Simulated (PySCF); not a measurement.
# AtC+: from the state search to spectroscopic constants, part 2 of 2

PySCF 2.14.0; At def2-SVPD with ECP60, C def2-SVPD; scalar-relativistic core potentials. The steps go on from the part before.

## (8) revPBE (GGA)

Log of the SCF at 2.011 Å:

```text
[... 17 set-up lines left out, the same as in an earlier log ...]
XC functionals = PBE_R,PBE
    Y. Zhang and W. Yang.,  Phys. Rev. Lett. 80, 890 (1998)
[... 4 set-up lines left out, the same as in an earlier log ...]
init E= -300.144338037893
cycle= 1 E= -300.136197191415  delta_E= 0.00814  |g|= 0.124  |ddm|= 0.21
cycle= 2 E= -299.936109799782  delta_E=  0.2  |g|= 0.493  |ddm|= 0.733
cycle= 3 E= -300.143307227108  delta_E= -0.207  |g|= 0.0648  |ddm|= 0.682
cycle= 4 E= -300.145479322777  delta_E= -0.00217  |g|= 0.0309  |ddm|= 0.039
cycle= 5 E= -300.146116960011  delta_E= -0.000638  |g|= 0.00117  |ddm|= 0.0299
cycle= 6 E= -300.146117766083  delta_E= -8.06e-07  |g|= 0.000372  |ddm|= 0.00151
cycle= 7 E= -300.146117863283  delta_E= -9.72e-08  |g|= 3.71e-05  |ddm|= 0.000461
cycle= 8 E= -300.146117864231  delta_E= -9.48e-10  |g|= 4.42e-06  |ddm|= 4.69e-05
Extra cycle  E= -300.146117864044  delta_E= 1.87e-10  |g|= 1.71e-05  |ddm|= 2.09e-05
converged SCF energy = -300.146117864044  <S^2> = -3.7303494e-14  2S+1 = 1
```

Re = 2.043 Å, ωe = 723 cm⁻¹, ωexe = 3.02 cm⁻¹, αe = 0.00213 cm⁻¹, Be = 0.3557 cm⁻¹, De = 4.65 eV, μ = -0.02 D. 11 s of CPU time for 12 points, integrals apart.

## (9) M06 (hybrid meta-GGA)

The SCF at the reference distance, 2.011 Å, printed:

```text
[... 17 set-up lines left out, the same as in an earlier log ...]
XC functionals = M06
    Y. Zhao and D. G. Truhlar.,  Theor. Chem. Acc. 120, 215 (2008)
    Y. Zhao and D. G. Truhlar.,  Theor. Chem. Acc. 120, 215 (2008)
[... 2 set-up lines left out, the same as in an earlier log ...]
init E= -300.045435765075
cycle= 1 E= -300.036695177397  delta_E= 0.00874  |g|= 0.136  |ddm|= 0.242
cycle= 2 E= -299.92441378588  delta_E= 0.112  |g|= 0.397  |ddm|= 0.616
cycle= 3 E= -300.04869633886  delta_E= -0.124  |g|= 0.0199  |ddm|= 0.495
cycle= 4 E= -300.048951450287  delta_E= -0.000255  |g|= 0.00417  |ddm|= 0.0192
cycle= 5 E= -300.048963279092  delta_E= -1.18e-05  |g|= 0.000384  |ddm|= 0.00632
cycle= 6 E= -300.048963343474  delta_E= -6.44e-08  |g|= 0.000217  |ddm|= 0.000847
cycle= 7 E= -300.048963373001  delta_E= -2.95e-08  |g|= 6.25e-05  |ddm|= 0.000219
cycle= 8 E= -300.048963375654  delta_E= -2.65e-09  |g|= 1.18e-06  |ddm|= 8.88e-05
cycle= 9 E= -300.048963375654  delta_E= -4.55e-13  |g|= 1.1e-06  |ddm|= 4.57e-06
Extra cycle  E= -300.048963375643  delta_E= 1.16e-11  |g|= 4.27e-06  |ddm|= 5.62e-06
converged SCF energy = -300.048963375643  <S^2> = -3.0198066e-14  2S+1 = 1
```

Re = 2.017 Å, ωe = 758 cm⁻¹, ωexe = 2.91 cm⁻¹, αe = 0.00207 cm⁻¹, Be = 0.3650 cm⁻¹, De = 4.44 eV, μ = -0.44 D. 14 s of CPU time for 12 points, integrals apart.

## (10) M06-L (meta-GGA)

Output of the SCF at 2.011 Å:

```text
[... 17 set-up lines left out, the same as in an earlier log ...]
XC functionals = M06L
    Y. Zhao and D. G. Truhlar.,  J. Chem. Phys. 125, 194101 (2006)
    Y. Zhao and D. G. Truhlar.,  J. Chem. Phys. 125, 194101 (2006)
[... 3 set-up lines left out, the same as in an earlier log ...]
init E= -300.190628025359
cycle= 1 E= -300.155855152034  delta_E= 0.0348  |g|= 0.243  |ddm|= 0.377
cycle= 2 E= -299.707350072128  delta_E= 0.449  |g|= 0.708  |ddm|= 1.23
cycle= 3 E= -300.183711260255  delta_E= -0.476  |g|= 0.123  |ddm|= 1.13
cycle= 4 E= -300.191221016982  delta_E= -0.00751  |g|= 0.0618  |ddm|= 0.0762
cycle= 5 E= -300.193621792735  delta_E= -0.0024  |g|= 0.0132  |ddm|= 0.0629
cycle= 6 E= -300.193741866708  delta_E= -0.00012  |g|= 0.000639  |ddm|= 0.0131
cycle= 7 E= -300.193742083048  delta_E= -2.16e-07  |g|= 0.00026  |ddm|= 0.00162
cycle= 8 E= -300.193742121173  delta_E= -3.81e-08  |g|= 9.72e-05  |ddm|= 0.00024
cycle= 9 E= -300.193742127737  delta_E= -6.56e-09  |g|= 6.06e-06  |ddm|= 0.000102
cycle= 10 E= -300.193742127762  delta_E= -2.46e-11  |g|= 6.88e-07  |ddm|= 5.63e-06
Extra cycle  E= -300.193742127751  delta_E= 1.1e-11  |g|= 4.08e-06  |ddm|= 5.06e-06
converged SCF energy = -300.193742127751  <S^2> = -3.7303494e-14  2S+1 = 1
```

Re = 2.028 Å, ωe = 741 cm⁻¹, ωexe = 3.14 cm⁻¹, αe = 0.00217 cm⁻¹, Be = 0.3610 cm⁻¹, De = 4.69 eV, μ = -0.35 D.

## (11) HSE06 (range-separated hybrid)

The SCF at the reference distance, 2.011 Å, printed:

```text
[... 17 set-up lines left out, the same as in an earlier log ...]
XC functionals = HSE06
    J. Heyd, G. E. Scuseria, and M. Ernzerhof.,  J. Chem. Phys. 118, 8207 (2003)
    J. Heyd, G. E. Scuseria, and M. Ernzerhof.,  J. Chem. Phys. 124, 219906 (2006)
    A. V. Krukau, O. A. Vydrov, A. F. Izmaylov, and G. E. Scuseria.,  J. Chem. Phys. 125, 224106 (2006)
[... 2 set-up lines left out, the same as in an earlier log ...]
init E= -300.019318937456
cycle= 1 E= -300.019249197451  delta_E= 6.97e-05  |g|= 0.0126  |ddm|= 0.0273
cycle= 2 E= -300.017393052591  delta_E= 0.00186  |g|= 0.0527  |ddm|= 0.0709
cycle= 3 E= -300.01935759844  delta_E= -0.00196  |g|= 0.000938  |ddm|= 0.057
cycle= 4 E= -300.01935817616  delta_E= -5.78e-07  |g|= 4.57e-05  |ddm|= 0.0015
cycle= 5 E= -300.019358176924  delta_E= -7.64e-10  |g|= 1.52e-05  |ddm|= 4.38e-05
Extra cycle  E= -300.019358173937  delta_E= 2.99e-09  |g|= 6.74e-05  |ddm|= 8.68e-05
converged SCF energy = -300.019358173937  <S^2> = -3.5527137e-14  2S+1 = 1
```

Re = 2.012 Å, ωe = 771 cm⁻¹, ωexe = 2.92 cm⁻¹, αe = 0.00205 cm⁻¹, Be = 0.3670 cm⁻¹, De = 4.17 eV, μ = -0.08 D.

## (12) RHF

Output of the SCF at 2.011 Å:

```text
******** <class 'pyscf.scf.hf_symm.SymAdaptedRHF'> ********
method = SymAdaptedRHF
[... 11 set-up lines left out, the same as in an earlier log ...]
max_memory 909 MB (current use 374 MB)
Overwritten attributes  get_k get_occ get_hcore get_j get_jk  of <class 'pyscf.scf.hf_symm.SymAdaptedRHF'>
<class 'pyscf.scf.hf_symm.SymAdaptedRHF'> does not have attributes  refdm
[... 1 set-up line left out, the same as in an earlier log ...]
init E= -298.678850694316
cycle= 1 E= -298.691943235447  delta_E= -0.0131  |g|= 0.0974  |ddm|= 0.521
cycle= 2 E= -298.693283517314  delta_E= -0.00134  |g|= 0.091  |ddm|= 0.279
cycle= 3 E= -298.696575030772  delta_E= -0.00329  |g|= 0.0248  |ddm|= 0.118
cycle= 4 E= -298.697274712488  delta_E= -0.0007  |g|= 0.00996  |ddm|= 0.0894
cycle= 5 E= -298.697436469706  delta_E= -0.000162  |g|= 0.003  |ddm|= 0.0489
cycle= 6 E= -298.697452357029  delta_E= -1.59e-05  |g|= 0.000411  |ddm|= 0.0188
cycle= 7 E= -298.697452540273  delta_E= -1.83e-07  |g|= 8.4e-05  |ddm|= 0.0017
cycle= 8 E= -298.697452543756  delta_E= -3.48e-09  |g|= 1.36e-05  |ddm|= 0.000237
cycle= 9 E= -298.69745254384  delta_E= -8.4e-11  |g|= 1.15e-06  |ddm|= 3.54e-05
Extra cycle  E= -298.697452543841  delta_E= -3.41e-13  |g|= 4.46e-07  |ddm|= 3.28e-06
converged SCF energy = -298.697452543841
```

Re = 1.999 Å, ωe = 784 cm⁻¹, ωexe = 3.92 cm⁻¹, αe = 0.00231 cm⁻¹, Be = 0.3715 cm⁻¹, De = 0.79 eV, μ = 0.47 D. 1.2 s of CPU time for 12 points, integrals apart.

## (13) MP2 and coupled cluster

Reference: RHF; core orbitals frozen: 5; virtual orbitals above 20 hartree dropped in coupled cluster: 4. MP2 keeps all virtuals, so it differs from the MP2 energy in the coupled-cluster log.

Output of the coupled-cluster run at 2.011 Å:

```text
******** <class 'pyscf.cc.ccsd.CCSD'> ********
CC2 = 0
CCSD nocc = 10, nmo = 46
frozen orbitals [0, 1, 2, 3, 4, 51, 52, 53, 54]
max_cycle = 80
direct = 0
conv_tol = 1e-07
conv_tol_normt = 1e-05
diis_space = 8
diis_start_cycle = 0
diis_start_energy_diff = 1e+09
max_memory 909 MB (current use 374 MB)
Init t2, MP2 energy = -298.929580485996  E_corr(MP2) -0.232127942155405
Init E_corr(CCSD) = -0.232127942155503
cycle = 1  E_corr(CCSD) = -0.22119474701847  dE = 0.0109331951  norm(t1,t2) = 0.149667
cycle = 2  E_corr(CCSD) = -0.249810186760219  dE = -0.0286154397  norm(t1,t2) = 0.0778718
cycle = 3  E_corr(CCSD) = -0.24387817658913  dE = 0.00593201017  norm(t1,t2) = 0.0705016
cycle = 4  E_corr(CCSD) = -0.248575548820615  dE = -0.00469737223  norm(t1,t2) = 0.0224547
cycle = 5  E_corr(CCSD) = -0.248936357436767  dE = -0.000360808616  norm(t1,t2) = 0.00393648
cycle = 6  E_corr(CCSD) = -0.24865951140831  dE = 0.000276846028  norm(t1,t2) = 0.00181129
cycle = 7  E_corr(CCSD) = -0.248667958174594  dE = -8.44676628e-06  norm(t1,t2) = 0.000705859
cycle = 8  E_corr(CCSD) = -0.24866243595122  dE = 5.52222337e-06  norm(t1,t2) = 0.000151352
cycle = 9  E_corr(CCSD) = -0.248659082708468  dE = 3.35324275e-06  norm(t1,t2) = 5.23462e-05
cycle = 10  E_corr(CCSD) = -0.248660310799569  dE = -1.2280911e-06  norm(t1,t2) = 2.62281e-05
cycle = 11  E_corr(CCSD) = -0.248659959724521  dE = 3.51075049e-07  norm(t1,t2) = 6.09306e-06
cycle = 12  E_corr(CCSD) = -0.248660218771877  dE = -2.59047357e-07  norm(t1,t2) = 1.79395e-06
cycle = 13  E_corr(CCSD) = -0.248660197106786  dE = 2.16650912e-08  norm(t1,t2) = 4.04564e-07
CCSD converged
E(CCSD) = -298.9461127409474  E_corr = -0.2486601971067863
CCSD(T) correction = -0.0197787461673274
```

Correlation energy (eV) along the bond:

```tsv
R (Å)	MP2	SCS-MP2	CCSD	CCSD(T)	T1
1.730	-6.360	-6.055	n/a	n/a	n/a
1.810	-6.367	-6.067	-6.665	-7.101	0.029
1.890	-6.372	-6.078	-6.704	-7.179	0.034
1.951	-6.371	-6.082	-6.735	-7.241	0.038
2.011	-6.359	-6.077	-6.766	-7.305	0.043
2.071	-6.333	-6.060	-6.796	-7.368	0.048
2.152	-6.266	-6.012	-6.833	-7.452	0.056
2.252	-6.119	-5.897	-6.872	-7.548	0.068
2.373	-5.845	-5.678	-6.904	-7.651	0.085
2.534	-5.407	-5.330	n/a	n/a	n/a
```

RHF-MP2: Re = 1.991 Å, ωe = 853 cm⁻¹, ωexe = 0.900 cm⁻¹, αe = 0.00128 cm⁻¹, Be = 0.3747 cm⁻¹, De = 3.79 eV.

RHF-SCS-MP2: Re = 1.995 Å, ωe = 838 cm⁻¹, ωexe = 1.25 cm⁻¹, αe = 0.00141 cm⁻¹, Be = 0.3732 cm⁻¹, De = 3.58 eV.

RHF-CCSD: Re = 2.020 Å, ωe = 751 cm⁻¹, ωexe = 3.57 cm⁻¹, αe = 0.00224 cm⁻¹, Be = 0.3639 cm⁻¹, De = 3.40 eV.

RHF-CCSD(T): Re = 2.045 Å, ωe = 704 cm⁻¹, ωexe = 3.84 cm⁻¹, αe = 0.00238 cm⁻¹, Be = 0.3550 cm⁻¹, De = 3.88 eV.

## (14) The curves together

Energy (eV) from each level's lowest point:

```tsv
R (Å)	RHF	RHF-MP2	RHF-SCS-MP2	RHF-CCSD	RHF-CCSD(T)	PBE	revPBE	r²SCAN	M06-L	PBE0	M06	HSE06
1.730	1.458	1.458	1.481	n/a	n/a	1.706	1.759	1.638	1.652	1.510	1.559	1.539
1.810	0.626	0.618	0.636	0.727	0.836	0.811	0.847	0.759	0.769	0.669	0.708	0.690
1.890	0.180	0.167	0.179	0.242	0.312	0.293	0.315	0.260	0.267	0.208	0.233	0.220
1.951	0.031	0.019	0.026	0.062	0.101	0.087	0.100	0.070	0.074	0.045	0.058	0.051
2.011	0.000	0.000	0.000	0.000	0.006	0.000	0.004	0.000	0.000	0.000	0.000	0.000
2.071	0.058	0.084	0.075	0.028	0.000	0.004	0.000	0.021	0.016	0.046	0.032	0.040
2.152	0.233	0.326	0.299	0.166	0.092	0.115	0.101	0.156	0.142	0.213	0.179	0.199
2.252	0.551	0.791	0.732	0.446	0.314	0.370	0.346	0.439	0.413	0.536	0.477	0.513
2.373	0.998	1.512	1.397	0.861	0.657	0.777	0.740	0.880	0.833	1.022	0.933	0.988
2.534	1.592	2.543	2.338	n/a	n/a	1.390	1.340	1.538	1.459	1.737	1.610	1.689
```

The whole job (state search and all levels along the bond) took 3.6 min on 1 thread of Arm Neoverse V1 (shared host), peak memory 0.73 GiB.

## (15) What came out

What follows sums up all 2 parts.

Lowest PBE0 solution found, without spin–orbit coupling: ¹Σ⁺ (singlet), closed shell. State 2 has its PBE0 minimum 1.78 eV higher. State 3 has its PBE0 minimum 1.90 eV higher. State 4 has its PBE0 minimum 3.30 eV higher. The other levels ran on the lowest alone.

```tsv
level	Re (Å)	ωe (cm⁻¹)	De (eV)	μ (D)
RHF	1.999	784	0.79	0.47
RHF-MP2	1.991	853	3.79	n/a
RHF-SCS-MP2	1.995	838	3.58	n/a
RHF-CCSD	2.020	751	3.40	n/a
RHF-CCSD(T)	2.045	704	3.88	n/a
PBE	2.037	730	4.94	-0.06
revPBE	2.043	723	4.65	-0.02
r²SCAN	2.025	752	4.17	-0.06
M06-L	2.028	741	4.69	-0.35
PBE0	2.008	778	4.13	-0.08
M06	2.017	758	4.44	-0.44
HSE06	2.012	771	4.17	-0.08
```

De is counted to At+ + C in their ground configurations. A positive dipole points from At to C; in an ion it is taken about the centre of mass and does not tell which atom is negative.

Time per point (s) on 1 thread of Arm Neoverse V1, shared host (CPU time, shared integrals of 0.14 s apart; correlated levels include their reference; CCSD comes with the CCSD(T) run); the times are rough: RHF 0.096, RHF-MP2 0.15, RHF-SCS-MP2 0.15, RHF-CCSD(T) 2.6, PBE 1.3, revPBE 0.9, r²SCAN 2.7, M06-L 2.4, PBE0 1.4, M06 1.2, HSE06 1.3.

In words: The methods spread over 0.055 Å in bond length, from RHF-MP2 to RHF-CCSD(T). Among the levels with a De in the table, it runs from 0.79 eV (RHF) to 4.94 eV (PBE).

Correlated steps freeze 5 core orbitals. These are scalar-relativistic numbers at best; spin–orbit coupling would shift them, the dissociation energy most. T1 is 0.043 near the minimum (highest on the curve 0.085), which may point to more than one leading configuration.
